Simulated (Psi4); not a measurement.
# AlH2SeF (SMILES [F][AlH][SeH]) at B2PLYP/aug-cc-pVDZ (density fitting for correlation)

Aim: the vertical singlet–triplet gap of AlH2SeF at B2PLYP/aug-cc-pVDZ (density fitting for correlation), from 2 runs. 

Program for the calculation: Psi4 1.11.

2 further runs of the same task are left out: 2 set aside as unsound or not needed.

### Step 1. The structure to begin with

The species is AlH2SeF (5 atoms), meant as a singlet with charge 0. SMILES: `[F][AlH][SeH]`. Geometry: relaxed at PBE0-D4/def2-TZVP. This is one conformer, not always the lowest.

Bond lengths: F1–Al2 1.647 Å, Al2–Se3 2.302 Å, Al2–H4 1.570 Å, Se3–H5 1.470 Å. Angles: F1–Al2–Se3 115.9°, F1–Al2–H4 119.6°, Se3–Al2–H4 124.5°, Al2–Se3–H5 90.0°.

### Step 2. The energy at B2PLYP/aug-cc-pVDZ (density fitting for correlation)

The input, alfh2se_ase.py:

```python
import numpy as np
from ase.calculators.psi4 import Psi4
from ase import Atoms

atoms = Atoms(['F', 'Al', 'Se', 'H', 'H'], positions=[
    [-1.154600, -0.647600, 1.724100],
    [-0.330700, -0.470300, 0.309600],
    [0.629700, 1.591800, -0.043100],
    [-0.243500, -1.674600, -0.694100],
    [1.148900, 1.127100, -1.337900],
])
calc = Psi4(atoms=atoms, method='b2plyp', basis='aug-cc-pVDZ', memory='1600MB', num_threads=1, charge=0, multiplicity=1, label='psi4-calc')
calc.psi4.set_options({'puream': True, 'e_convergence': 1e-09, 'd_convergence': 1e-08, 'scf_type': 'pk', 'dft_radial_points': 99, 'dft_spherical_points': 590, 'num_frozen_docc': 15})
atoms.calc = calc

print(f'energy: {atoms.get_potential_energy():.6f} eV')
```

Started as:

```console
$ python alfh2se_ase.py
```

psi4-calc.dat:

```text
[...]
  Running in c1 symmetry.
[...]
  Nuclear repulsion =  214.703446955199809
[...]
  Multiplicity = 1
[...]
  Nalpha       = 29
  Nbeta        = 29
[...]
    Number of basis functions: 104
[...]
   @RKS iter   1: -2743.95491376912241   -2.76489e+00   1.00805e-02 ADIIS/DIIS
[...]
   @RKS iter  11: -2744.38425476056000   -2.13731e-11   6.40962e-09 DIIS
[...]
    Orbital Energies [Eh]
    ---------------------
    Doubly Occupied:
       1A   -456.841001     2A    -59.182177     3A    -57.124135
       4A    -53.047188     5A    -53.046223     6A    -53.045580
       7A    -25.347620     8A     -8.292386     9A     -6.149285
      10A     -6.145214    11A     -6.141325    12A     -4.502767
      13A     -2.959142    14A     -2.956177    15A     -2.954191
      16A     -2.346798    17A     -2.345019    18A     -2.341401
      19A     -2.337689    20A     -2.337480    21A     -1.321678
      22A     -0.801964    23A     -0.564099    24A     -0.509070
      25A     -0.505043    26A     -0.452578    27A     -0.440538
      28A     -0.357340    29A     -0.313479
[...]
  @RKS Final Energy: -2744.38425476056000
   => Energetics <=
    Nuclear Repulsion Energy =            214.7034469551998086
    One-Electron Energy =               -4249.3478261572445263
    Two-Electron Energy =                1345.9725044836661709
    DFT Exchange-Correlation Energy =     -55.7123800421813371
    Empirical Dispersion Energy =           0.0000000000000000
    VV10 Nonlocal Energy =                  0.0000000000000000
    Total Energy =                      -2744.3842547605599975
[...]
 Multipole Moments:
 ------------------------------------------------------------------------------------
     Multipole            Electronic (a.u.)      Nuclear  (a.u.)        Total (a.u.)
 ------------------------------------------------------------------------------------
 L = 1.  Multiply by 2.5417464519 to convert [e a0] to [Debye]
 Dipole X            :          3.3392500           -3.0523414            0.2869086
 Dipole Y            :          8.2951315           -8.4431237           -0.1479922
 Dipole Z            :         -0.4401296           -0.1992481           -0.6393777
 Magnitude           :                                                    0.7162556
[...]
```

The script printed:

```text
energy: -74682.225488 eV
```

Run time: 27 s. Hardware: 1 thread of Intel Xeon Platinum 8488C (Sapphire Rapids), shared host; peak memory 0.89 GiB.

### Step 3. The triplet at the same level

The input, calc.py:

```python
import psi4

psi4.set_memory(1600000000)
psi4.set_num_threads(1)
psi4.set_output_file('output.dat', False)

molecule = psi4.geometry("""
0 3
F     -1.154600    -0.647600     1.724100
Al    -0.330700    -0.470300     0.309600
Se     0.629700     1.591800    -0.043100
H     -0.243500    -1.674600    -0.694100
H      1.148900     1.127100    -1.337900
symmetry c1
""")

psi4.set_options({
    'basis': 'aug-cc-pVDZ',
    'reference': 'uks',
    'puream': True,
    'e_convergence': 1e-09,
    'd_convergence': 1e-08,
    'scf_type': 'pk',
    'dft_radial_points': 99,
    'dft_spherical_points': 590,
    'num_frozen_docc': 15,
    'maxiter': 200,
})

e_tot, wfn = psi4.energy("b2plyp", molecule=molecule, return_wfn=True)
print('E =', round(e_tot, 9))
```

Started as:

```console
$ python calc.py
```

output.dat:

```text
[...]
  Running in c1 symmetry.
[...]
  Nuclear repulsion =  214.703446955199809
[...]
  Multiplicity = 3
[...]
  Nalpha       = 30
  Nbeta        = 28
[...]
    Number of basis functions: 104
[...]
   @UKS iter   1: -2743.90179127683996   -2.71177e+00   8.96997e-03 ADIIS/DIIS
[...]
   @UKS iter  17: -2744.19863454261440   -8.45830e-11   6.71726e-09 DIIS
[...]
   @S^2 Observed:                2.014561273E+00
[...]
    Orbital Energies [Eh]
    ---------------------
    Alpha Occupied:
       1A   -456.956905     2A    -59.296705     3A    -57.068528
       4A    -53.164705     5A    -53.160719     6A    -53.159122
       7A    -25.311950     8A     -8.408931     9A     -6.270475
      10A     -6.261094    11A     -6.254788    12A     -4.452667
      13A     -2.909676    14A     -2.907184    15A     -2.904216
      16A     -2.464021    17A     -2.462687    18A     -2.457410
      19A     -2.452281    20A     -2.451694    21A     -1.288311
      22A     -0.917185    23A     -0.551188    24A     -0.527337
      25A     -0.479442    26A     -0.476707    27A     -0.462288
      28A     -0.451154    29A     -0.364694    30A     -0.130789
    Alpha Virtual:
[...]
  @UKS Final Energy: -2744.19863454261440
   => Energetics <=
    Nuclear Repulsion Energy =            214.7034469551998086
    One-Electron Energy =               -4246.3478758521750933
    Two-Electron Energy =                1343.1341354039466296
    DFT Exchange-Correlation Energy =     -55.6883410495861568
    Empirical Dispersion Energy =           0.0000000000000000
    VV10 Nonlocal Energy =                  0.0000000000000000
    Total Energy =                      -2744.1986345426143998
[...]
 Multipole Moments:
 ------------------------------------------------------------------------------------
     Multipole            Electronic (a.u.)      Nuclear  (a.u.)        Total (a.u.)
 ------------------------------------------------------------------------------------
 L = 1.  Multiply by 2.5417464519 to convert [e a0] to [Debye]
 Dipole X            :          4.2442828           -3.0523414            1.1919414
 Dipole Y            :         10.4167195           -8.4431237            1.9735958
 Dipole Z            :         -0.6457770           -0.1992481           -0.8450251
 Magnitude           :                                                    2.4555798
[...]
```

Standard output:

```text
E = -2744.328483308
```

Run time: 44 s. Hardware: 1 thread of Intel Xeon Platinum 8488C (Sapphire Rapids), shared host; peak memory 0.85 GiB.

### Step 4. Summary of results

Level: B2PLYP/aug-cc-pVDZ (density fitting for correlation), 15 core orbitals frozen.

| quantity | value |
| --- | --- |
| singlet: total energy | -2744.52119 Eh |
| singlet: HOMO energy (SCF part's orbitals) | -8.53 eV |
| singlet: LUMO energy (SCF part's orbitals) | -0.26 eV |
| singlet: HOMO–LUMO gap (SCF part's orbitals) | 8.27 eV |
| triplet: total energy | -2744.32848 Eh |
| triplet: HOMO energy (SCF part's orbitals) (highest over α and β) | -3.56 eV |
| triplet: ⟨S²⟩ | 2.015 |
| vertical energy of the triplet above the singlet | 5.244 eV |

**Reading.** At this shape the triplet lies 5.24 eV (121 kcal/mol) above the singlet.
